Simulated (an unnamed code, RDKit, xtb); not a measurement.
# C5H11PSi: which of the isomers drawn lies lowest?

A sample of isomers of C5H11PSi is drawn. Aim: find which of them has the lowest free energy at 298.15 K, then its properties. The sample is small against all isomers, and the most stable one of this formula need not be in it.

Plan: many cheap relaxations first (GFN2-xTB), then density-functional screening, relaxation at r2SCAN-D4/def2-SVP, vibrations (at GFN2-xTB) and a final energy. The numbers are computed, not measured.

## Step 1: Possible bonding patterns

Isomers were taken from a list of plausible structures; this is a sample, not all of them. That gives 14 candidates.

```csv
label,SMILES,spin
c086,C/C([SiH3])=P\C1CC1,singlet
c140,C=C/C=C(/C)[SiH2]P,singlet
c189,CC(C)[P@]1C=C1[SiH3],singlet
c228,C[P@]1CC=C([SiH3])C1,singlet
c265,CC#C[P@](C)[SiH2]C,singlet
c269,C=C[P@@]1CC[C@H]1[SiH3],singlet
c305,C#CC[P@]([SiH3])CC,singlet
c314,CC#C[Si@H](P)CC,singlet
c319,CC1=CC[P@]([SiH3])C1,singlet
c327,P[Si@@H]1CC=CCC1,singlet
c436,C[SiH2]P1CC=CC1,singlet
c589,C[Si](C)(C)CC#P,singlet
c747,CC1=C(C)P1C[SiH3],singlet
c864,C#C[Si@H](P)C(C)C,singlet
```

Candidates are built by distance geometry, with a force field where one applies, in up to four conformers (letters a to d).

## Step 2: Cheap relaxation of all starts

All 33 starts are relaxed the same way. One of them, c747a (taken from a list of plausible isomers, embedded by distance geometry and MMFF94), in full:

File start.xyz:

```xyz
18
c747a
C      0.740846    -1.792557    -2.833704
C     -0.071983    -0.728106    -2.292459
C     -1.291839    -0.510238    -1.699007
C     -2.491940    -1.044611    -1.105849
C      0.565043     1.130150    -0.332277
P     -0.308578     0.987593    -1.948675
Si     1.102503     2.860853    -0.073819
H      0.326967    -2.740577    -2.730378
H      0.904562    -1.604626    -3.913034
H      1.703013    -1.762106    -2.316604
H     -2.495480    -2.114556    -1.268225
H     -3.328025    -0.650645    -1.656836
H     -2.569034    -0.797205    -0.075858
H     -0.078272     0.799071     0.453049
H      1.435845     0.503632    -0.330966
H     -0.070266     3.798337    -0.061155
H      1.778298     3.011967     1.151442
H      2.039561     3.335778    -1.170301
```

Started as:

```
xtb start.xyz --gfn 2 --opt
```

The program printed, cut to the lines that bear on the results:

```text
* xtb version 6.7.1
[...]
          :  # basis functions                  51          :
[...]
          :  # electrons                        40          :
[...]
          :  Hamiltonian                  GFN2-xTB          :
[...]
          :  net charge                          0          :
          :  unpaired electrons                  0          :
[...]
   *** convergence criteria satisfied after 13 iterations ***
[...]
   *** GEOMETRY OPTIMIZATION CONVERGED AFTER 8 ITERATIONS ***
[...]
   *** convergence criteria satisfied after 3 iterations ***
[...]
         ::                     SUMMARY                     ::
         :::::::::::::::::::::::::::::::::::::::::::::::::::::
         :: total energy             -20.479797571406 Eh    ::
         :: gradient norm              0.000254988056 Eh/a0 ::
         :: HOMO-LUMO gap              4.309849861248 eV    ::
         ::.................................................::
         :: SCC energy               -20.776914020948 Eh    ::
         :: -> isotropic ES            0.016365396072 Eh    ::
         :: -> anisotropic ES          0.005192214496 Eh    ::
         :: -> anisotropic XC          0.011568285730 Eh    ::
         :: -> dispersion             -0.013535543444 Eh    ::
         :: repulsion energy           0.297116449542 Eh    ::
         :: add. restraining           0.000000000000 Eh    ::
         :: total charge              -0.000000000000 e     ::
         :::::::::::::::::::::::::::::::::::::::::::::::::::::
[...]
        20        2.0000           -0.3622253              -9.8567 (HOMO)
        21                         -0.2038413              -5.5468 (LUMO)
[...]
     #   Z          covCN         q      C6AA      α(0)
     1   6          3.754    -0.093    22.335     6.739
     2   6          2.885    -0.008    28.212     8.708
     3   6          2.885    -0.008    28.211     8.708
     4   6          3.754    -0.093    22.335     6.739
     5   6          3.646    -0.155    23.883     7.023
     6  15          2.911    -0.146   166.965    23.217
     7  14          3.762     0.449    98.200    18.964
     8   1          0.925     0.045     2.382     2.414
     9   1          0.925     0.055     2.261     2.352
    10   1          0.925     0.052     2.298     2.371
    11   1          0.925     0.045     2.383     2.414
    12   1          0.925     0.055     2.261     2.351
    13   1          0.925     0.052     2.298     2.371
    14   1          0.925     0.020     2.737     2.587
[...]
molecular dipole:
                 x           y           z       tot (Debye)
 q only:        0.023      -0.294       0.174
   full:       -0.050      -0.898       0.290       2.401
molecular quadrupole (traceless):
[...]
          | TOTAL ENERGY              -20.479797571406 Eh   |
          | GRADIENT NORM               0.000254988056 Eh/α |
          | HOMO-LUMO GAP               4.309849861248 eV   |
           -------------------------------------------------
[...]
```

## Step 3: Distinct minima at GFN2-xTB

33 of the 33 relaxations converged; 1 ended on a minimum already found. 32 distinct structures remain, the lowest 22 here:

```csv
label,start,SMILES after,spin,energy (kcal/mol)
c319a,drawn,CC1=CC[P@]([SiH3])C1,singlet,0.0
c228a,drawn,C[P@]1CC=C([SiH3])C1,singlet,6.8
c436a,drawn,C[SiH2]P1CC=CC1,singlet,10.3
c436b,drawn,C[SiH2]P1CC=CC1,singlet,11.2
c327c,drawn,P[Si@@H]1CC=CCC1,singlet,15.0
c327a,drawn,P[Si@@H]1CC=CCC1,singlet,16.2
c327b,drawn,P[Si@@H]1CC=CCC1,singlet,16.4
c269a,drawn,C=C[P@@]1CC[C@H]1[SiH3],singlet,30.4
c269b,drawn,C=C[P@@]1CC[C@H]1[SiH3],singlet,30.4
c140c,drawn,C=C/C=C(/C)[SiH2]P,singlet,31.0
c269c,drawn,C=C[P@@]1CC[C@H]1[SiH3],singlet,31.2
c140b,drawn,C=C/C=C(/C)[SiH2]P,singlet,31.3
c140a,drawn,C=C/C=C(/C)[SiH2]P,singlet,31.5
c086a,drawn,C/C([SiH3])=P\C1CC1,singlet,36.4
c265a,drawn,CC#C[P@](C)[SiH2]C,singlet,37.1
c265b,drawn,CC#C[P@](C)[SiH2]C,singlet,37.5
c314a,drawn,CC#C[Si@H](P)CC,singlet,38.4
c314b,drawn,CC#C[Si@H](P)CC,singlet,38.5
c314c,drawn,CC#C[Si@H](P)CC,singlet,39.8
c305a,drawn,C#CC[P@]([SiH3])CC,singlet,40.4
c305b,drawn,C#CC[P@]([SiH3])CC,singlet,40.4
c305c,drawn,C#CC[P@]([SiH3])CC,singlet,40.6
```

## Step 4: Second filter: single points

A choice of the minima (the low ones first, few conformers of a pattern, up to a cap) and the lowest that fell apart get a single point at r2SCAN-D4/def2-SVP on the tight-binding geometry, and one at HF/STO-3G for comparison. The lowest singlets are also tried as triplets at the same geometry (label ending in t). Within 30 kcal/mol but not screened, among others: c327b. The first, c319a:

File input.yaml:

```yaml
crystal:
  periodic: [false, false, false]
  atoms:
    - symbol: C
      position_ang: [-0.608655, -1.946592, -2.348829]
    - symbol: C
      position_ang: [-0.677387, -0.560399, -1.800049]
    - symbol: C
      position_ang: [-0.527945, 0.561548, -2.487744]
    - symbol: C
      position_ang: [-0.673236, 1.847347, -1.736054]
    - symbol: C
      position_ang: [-0.982071, -0.385656, -0.337725]
    - symbol: P
      position_ang: [-0.589027, 1.392551, 0.075793]
    - symbol: Si
      position_ang: [1.636906, 1.192942, 0.241005]
    - symbol: H
      position_ang: [0.191353, -2.506013, -1.863585]
    - symbol: H
      position_ang: [-1.543789, -2.473589, -2.159187]
    - symbol: H
      position_ang: [-0.425856, -1.929559, -3.420273]
    - symbol: H
      position_ang: [-0.341420, 0.593817, -3.550352]
    - symbol: H
      position_ang: [-1.643301, 2.311566, -1.951756]
    - symbol: H
      position_ang: [0.098772, 2.578392, -1.989971]
    - symbol: H
      position_ang: [2.187143, 2.549267, 0.238898]
    - symbol: H
      position_ang: [1.911350, 0.527620, 1.515756]
    - symbol: H
      position_ang: [2.277958, 0.425399, -0.832012]
    - symbol: H
      position_ang: [-0.414601, -1.069790, 0.297974]
    - symbol: H
      position_ang: [-2.045550, -0.575887, -0.149679]
basis:
  gaussian:
    orbitals: def2-SVP
magnetization:
  spin_polarized: false
  initial_magnetization: 0
hamiltonian:
  xc: r2scan
  dispersion: d4
scf:
  lower_state_search: "off"
```

Started as:

```
dft run input.yaml --threads 4 --pin off --max-ram 7830MiB --events-out events.jsonl --progress --plain --runs-dir runs
```

The program printed, cut to the lines that bear on the results:

```text
Warning: RAYON_NUM_THREADS=4 ignored (pool sized by the plan → 4); use --threads N
Functional definition: r2SCAN
  name "r2SCAN"
[...]
1831 factors; their error is unknown
[...]
mean field -22516.46270582 eV, -827.4647422323 hartree, gradient 7.8e-6 eV, S^2 0.000000; 0 other end points of the search recorded, 0 dependent functions left out
reference -22516.46271844 eV, -827.4647426960 hartree; 35, 35 occupied and 126, 126 virtual orbitals, 1831 factors
Total energy: -22516.60629751 eV, -827.4700191298 hartree
Checks for a lower state left out: stability, starts, cluster_reference, orbital_swaps, neighbouring_geometries, increment
```

Wall time 3 s (4 threads of Arm Neoverse V1, shared host); peak memory 0.23 GiB.

Relative energies in kcal/mol, each column from its lowest structure that stays in one piece:

```csv
label,SMILES,spin,GFN2-xTB,HF/STO-3G,r2SCAN-D4/def2-SVP
c327a,P[Si@@H]1CC=CCC1,singlet,16.2,3.2,0.0
c327c,P[Si@@H]1CC=CCC1,singlet,15.0,2.7,0.2
c436b,C[SiH2]P1CC=CC1,singlet,11.2,0.3,1.7
c436a,C[SiH2]P1CC=CC1,singlet,10.3,0.0,2.2
c319a,CC1=CC[P@]([SiH3])C1,singlet,0.0,4.8,6.4
c228a,C[P@]1CC=C([SiH3])C1,singlet,6.8,1.7,9.1
c436bt,C[SiH2]P1CC=CC1,triplet,–,–,96.6
c327at,P[Si@@H]1CC=CCC1,triplet,–,–,97.3
```

Measured from c327a, GFN2-xTB misplaces c319a by 23 kcal/mol against r2SCAN-D4/def2-SVP, so minima dropped on its energies alone could hide the lowest isomer.

## Step 5: Relaxing the best candidates

4 candidates are relaxed at r2SCAN-D4/def2-SVP (chosen among the lowest in one piece, one conformer a pattern). The first, c327a:

File input.yaml:

```yaml
crystal:
  periodic: [false, false, false]
  atoms:
    - {symbol: C, position_ang: [-0.615567, -1.279074, -1.272426]}
    - {symbol: C, position_ang: [-1.839639, -0.422018, -1.393702]}
    - {symbol: C, position_ang: [-1.924958, 0.895602, -1.297017]}
    - {symbol: C, position_ang: [-0.817939, 1.877771, -1.052662]}
    - {symbol: C, position_ang: [0.347911, 1.311829, -0.244896]}
    - {symbol: P, position_ang: [1.827726, 0.404377, -3.114630]}
    - {symbol: Si, position_ang: [0.983928, -0.244951, -1.127004]}
    - {symbol: H, position_ang: [2.270033, -0.858092, -3.469523]}
    - {symbol: H, position_ang: [0.641343, 0.242628, -3.810131]}
    - {symbol: H, position_ang: [2.020584, -0.957232, -0.363748]}
    - {symbol: H, position_ang: [-0.583138, -1.955109, -2.130596]}
    - {symbol: H, position_ang: [-0.733736, -1.920704, -0.395189]}
    - {symbol: H, position_ang: [-2.750968, -0.980364, -1.579008]}
    - {symbol: H, position_ang: [-2.900186, 1.350178, -1.425225]}
    - {symbol: H, position_ang: [-1.234512, 2.752067, -0.543074]}
    - {symbol: H, position_ang: [-0.441000, 2.227606, -2.023096]}
    - {symbol: H, position_ang: [1.119269, 2.074377, -0.140834]}
    - {symbol: H, position_ang: [0.002429, 1.061575, 0.758103]}
basis:
  gaussian:
    orbitals: def2-SVP
hamiltonian:
  xc: {name: r2SCAN}
  dispersion: d4
scf:
  lower_state_search: "off"
relax:
  f_tol: 0.006
```

Started as:

```
dft run input.yaml --threads 4 --pin off --max-ram 7830MiB --events-out events.jsonl --progress --plain --runs-dir runs
```

The program printed, cut to the lines that bear on the results:

```text
Warning: RAYON_NUM_THREADS=4 ignored (pool sized by the plan → 4); use --threads N
[...]
[... 2 set-up lines as earlier in the session ...]
[...]
1831 factors; their error is unknown
[...]
mean field -22516.73997352 eV, -827.4749316323 hartree, gradient 3.8e-6 eV, S^2 0.000000; 0 other end points of the search recorded, 0 dependent functions left out
[...]
reference -22516.73998590 eV, -827.4749320875 hartree; 35, 35 occupied and 126, 126 virtual orbitals, 1831 factors
relax step   1: F+E_penalty+E_count = -22516.88550024 eV  Δ(F+E_penalty+E_count) = +0.000e0 eV  max|allowed force component| = 1.053e0 eV/Å  Δτ_max = 0.0000 Å  (20 SCF iters, accepted)
[...]
relax step   4: F+E_penalty+E_count = -22516.99148043 eV  Δ(F+E_penalty+E_count) = +2.589e-2 eV  max|allowed force component| = 5.642e-1 eV/Å  Δτ_max = 0.2000 Å  (19 SCF iters, rejected (line search))
[...]
Atom 9 at     2.088864    -0.923179    -0.342257 Å, force     0.000844    -0.000311     0.000283 eV/Å
Atom 10 at    -0.480069    -2.105353    -1.940379 Å, force     0.000888     0.000014     0.000041 eV/Å
Atom 11 at    -0.716096    -1.824127    -0.224593 Å, force    -0.000138    -0.000101    -0.000442 eV/Å
Atom 12 at    -2.672179    -0.989922    -1.843648 Å, force    -0.000381     0.000051    -0.000503 eV/Å
Atom 13 at    -2.842832     1.335767    -1.715095 Å, force    -0.001362     0.000298    -0.000303 eV/Å
Atom 14 at    -1.325087     2.667154    -0.380998 Å, force     0.000230     0.000222     0.000015 eV/Å
Atom 15 at    -0.492396     2.438653    -1.900382 Å, force    -0.000683     0.000345     0.000225 eV/Å
Atom 16 at     1.168586     2.080031    -0.145104 Å, force     0.000036    -0.000325     0.000300 eV/Å
Atom 17 at     0.081571     1.026088     0.773757 Å, force    -0.000016    -0.000349     0.000094 eV/Å
Dipole moment:    -0.251268    -0.077824     0.142653 e Å
Checks for a lower state left out: stability, starts, cluster_reference, orbital_swaps, neighbouring_geometries, increment
```

It took 39 s on 4 threads of Arm Neoverse V1, shared host; peak memory 0.24 GiB.

Energy change by step (eV): 0.0000, -0.1167, -0.1319, -0.1060, -0.1445, -0.1484, -0.1519, -0.1522, -0.1535, -0.1535, -0.1536, -0.1536.

After the run. Some bond lengths: C1–C2 1.510 Å, C2–C3 1.347 Å, C3–C4 1.507 Å, C4–C5 1.537 Å, C1–Si7 1.890 Å, C5–Si7 1.884 Å, P6–Si7 2.274 Å, P6–H8 1.431 Å, P6–H9 1.432 Å, Si7–H10 1.496 Å, C1–H11 1.105 Å, C1–H12 1.109 Å, C2–H13 1.099 Å, C3–H14 1.098 Å, C4–H15 1.106 Å, C4–H16 1.109 Å. Some angles: C1–C2–C3 127.6°, C2–C1–Si7 110.9°, C2–C3–C4 128.6°, C3–C4–C5 116.0°, C4–C5–Si7 110.3°, C1–Si7–C5 102.3°, C1–Si7–P6 113.6°, C5–Si7–P6 108.6°, C1–C2–H13 115.7°, C3–C2–H13 116.7°.

## Step 6: Ranking at r2SCAN-D4/def2-SVP

```csv
label,spin,r2SCAN-D4/def2-SVP (kcal/mol),"r2SCAN-D4/def2-SVP, relaxed (kcal/mol)",time
c327a,singlet,0.0,0.0,39 s
c436b,singlet,1.7,2.7,26 s
c319a,singlet,6.4,7.5,29 s
c228a,singlet,9.1,10.6,26 s
```

c327a: Some bond lengths: C1–C2 1.510 Å, C2–C3 1.347 Å, C3–C4 1.507 Å, C4–C5 1.537 Å, C1–Si7 1.890 Å, C5–Si7 1.884 Å, P6–Si7 2.274 Å, P6–H8 1.431 Å, P6–H9 1.432 Å, Si7–H10 1.496 Å, C1–H11 1.105 Å, C1–H12 1.109 Å, C2–H13 1.099 Å, C3–H14 1.098 Å, C4–H15 1.106 Å, C4–H16 1.109 Å. Some angles: C1–C2–C3 127.6°, C2–C1–Si7 110.9°, C2–C3–C4 128.6°, C3–C4–C5 116.0°, C4–C5–Si7 110.3°, C1–Si7–C5 102.3°, C1–Si7–P6 113.6°, C5–Si7–P6 108.6°, C1–C2–H13 115.7°, C3–C2–H13 116.7°.

c436b: Some bond lengths: C2–C3 1.503 Å, C3–C4 1.341 Å, C4–C5 1.503 Å, C2–P6 1.899 Å, C5–P6 1.899 Å, C1–Si7 1.885 Å, P6–Si7 2.269 Å, C1–H8 1.103 Å, C1–H9 1.101 Å, C1–H10 1.101 Å, Si7–H11 1.498 Å, Si7–H12 1.498 Å, C2–H13 1.106 Å, C2–H14 1.106 Å, C3–H15 1.097 Å, C4–H16 1.097 Å. Some angles: C2–C3–C4 117.5°, C3–C2–P6 106.1°, C3–C4–C5 117.5°, C4–C5–P6 106.1°, C2–P6–C5 91.8°, C2–P6–Si7 97.7°, C5–P6–Si7 97.7°, C1–Si7–P6 115.6°, C2–C3–H15 120.3°, C4–C3–H15 122.2°.

c319a: Some bond lengths: C1–C2 1.496 Å, C2–C3 1.345 Å, C3–C4 1.501 Å, C2–C5 1.511 Å, C4–P6 1.897 Å, C5–P6 1.893 Å, P6–Si7 2.266 Å, C1–H8 1.104 Å, C1–H9 1.104 Å, C1–H10 1.100 Å, C3–H11 1.097 Å, C4–H12 1.107 Å, C4–H13 1.105 Å, Si7–H14 1.495 Å, Si7–H15 1.495 Å, Si7–H16 1.498 Å. Some angles: C1–C2–C3 125.4°, C1–C2–C5 118.7°, C3–C2–C5 115.9°, C2–C3–C4 118.2°, C3–C4–P6 106.1°, C2–C5–P6 106.9°, C4–P6–C5 91.4°, C4–P6–Si7 97.0°, C5–P6–Si7 96.7°, C2–C1–H8 110.8°.

c228a: Some bond lengths: C2–C3 1.504 Å, C3–C4 1.350 Å, C4–C5 1.516 Å, C1–P6 1.859 Å, C2–P6 1.882 Å, C5–P6 1.885 Å, C4–Si7 1.871 Å, C1–H8 1.101 Å, C1–H9 1.103 Å, C1–H10 1.101 Å, C2–H11 1.105 Å, C2–H12 1.107 Å, C3–H13 1.098 Å, Si7–H14 1.497 Å, Si7–H15 1.497 Å, Si7–H16 1.494 Å. Some angles: C2–C3–C4 117.5°, C3–C2–P6 106.4°, C3–C4–C5 114.7°, C3–C4–Si7 123.5°, C5–C4–Si7 121.8°, C4–C5–P6 107.2°, C1–P6–C2 97.7°, C1–P6–C5 97.8°, C2–P6–C5 90.7°, C2–C3–H13 120.1°.

## Step 7: Vibrations and thermal terms

The lowest few in one piece go on as finalists. In this search the thermal terms come from GFN2-xTB at its own nearest minimum. The first, c327a:

File start.xyz:

```xyz
18
c327a
C     -0.573931    -1.299452    -1.190883
C     -1.779864    -0.446753    -1.503410
C     -1.881347     0.893597    -1.423718
C     -0.834904     1.891504    -0.998387
C      0.379714     1.317355    -0.250810
P      1.822802     0.317927    -3.144882
Si     0.993469    -0.246396    -1.104433
H      1.919715    -1.039708    -3.586088
H      0.515564     0.487282    -3.703347
H      2.088864    -0.923179    -0.342257
H     -0.480069    -2.105353    -1.940379
H     -0.716096    -1.824127    -0.224593
H     -2.672179    -0.989922    -1.843648
H     -2.842832     1.335767    -1.715095
H     -1.325087     2.667154    -0.380998
H     -0.492396     2.438653    -1.900382
H      1.168586     2.080031    -0.145104
H      0.081571     1.026088     0.773757
```

Started as:

```
xtb start.xyz --gfn 2 --ohess tight
```

The program printed, cut to the lines that bear on the results:

```text
* xtb version 6.7.1
[...]
          :  # basis functions                  51          :
[...]
          :  # electrons                        40          :
[...]
          :  Hamiltonian                  GFN2-xTB          :
[...]
          :  net charge                          0          :
          :  unpaired electrons                  0          :
[...]
   *** convergence criteria satisfied after 14 iterations ***
[...]
   *** GEOMETRY OPTIMIZATION CONVERGED AFTER 20 ITERATIONS ***
[...]
   *** convergence criteria satisfied after 3 iterations ***
[...]
         ::                     SUMMARY                     ::
         :::::::::::::::::::::::::::::::::::::::::::::::::::::
         :: total energy             -20.522403516378 Eh    ::
         :: gradient norm              0.000342230621 Eh/a0 ::
         :: HOMO-LUMO gap              4.595117659650 eV    ::
         ::.................................................::
         :: SCC energy               -20.812234338065 Eh    ::
         :: -> isotropic ES            0.018646241343 Eh    ::
         :: -> anisotropic ES          0.003573748360 Eh    ::
         :: -> anisotropic XC          0.011382879452 Eh    ::
         :: -> dispersion             -0.015346000666 Eh    ::
         :: repulsion energy           0.289830821687 Eh    ::
         :: add. restraining           0.000000000000 Eh    ::
         :: total charge               0.000000000000 e     ::
         :::::::::::::::::::::::::::::::::::::::::::::::::::::
[...]
        20        2.0000           -0.3751248             -10.2077 (HOMO)
        21                         -0.2062573              -5.6125 (LUMO)
[...]
molecular dipole:
                 x           y           z       tot (Debye)
 q only:       -0.005      -0.340       0.412
   full:       -0.410      -0.420       0.323       1.704
molecular quadrupole (traceless):
[...]
          | TOTAL ENERGY              -20.522403516390 Eh   |
          | TOTAL ENTHALPY            -20.371333424762 Eh   |
          | TOTAL FREE ENERGY         -20.415881912545 Eh   |
          | GRADIENT NORM               0.000342212890 Eh/α |
[...]
```

## Step 8: Thermal terms of the finalists

As xtb prints them, at 298.15 K, with its own treatment of low modes:

```csv
label,SMILES,spin,lowest mode (cm⁻¹),zero-point (kcal/mol),G − E (kcal/mol)
c327a,P[Si@@H]1CC=CCC1,singlet,40,88.4,66.8
c436b,C[SiH2]P1CC=CC1,singlet,39,88.0,66.5
c319a,CC1=CC[P@]([SiH3])C1,singlet,75,87.0,65.4
c228a,C[P@]1CC=C([SiH3])C1,singlet,76,86.3,64.8
```

(Continued in part 2 of 2.)
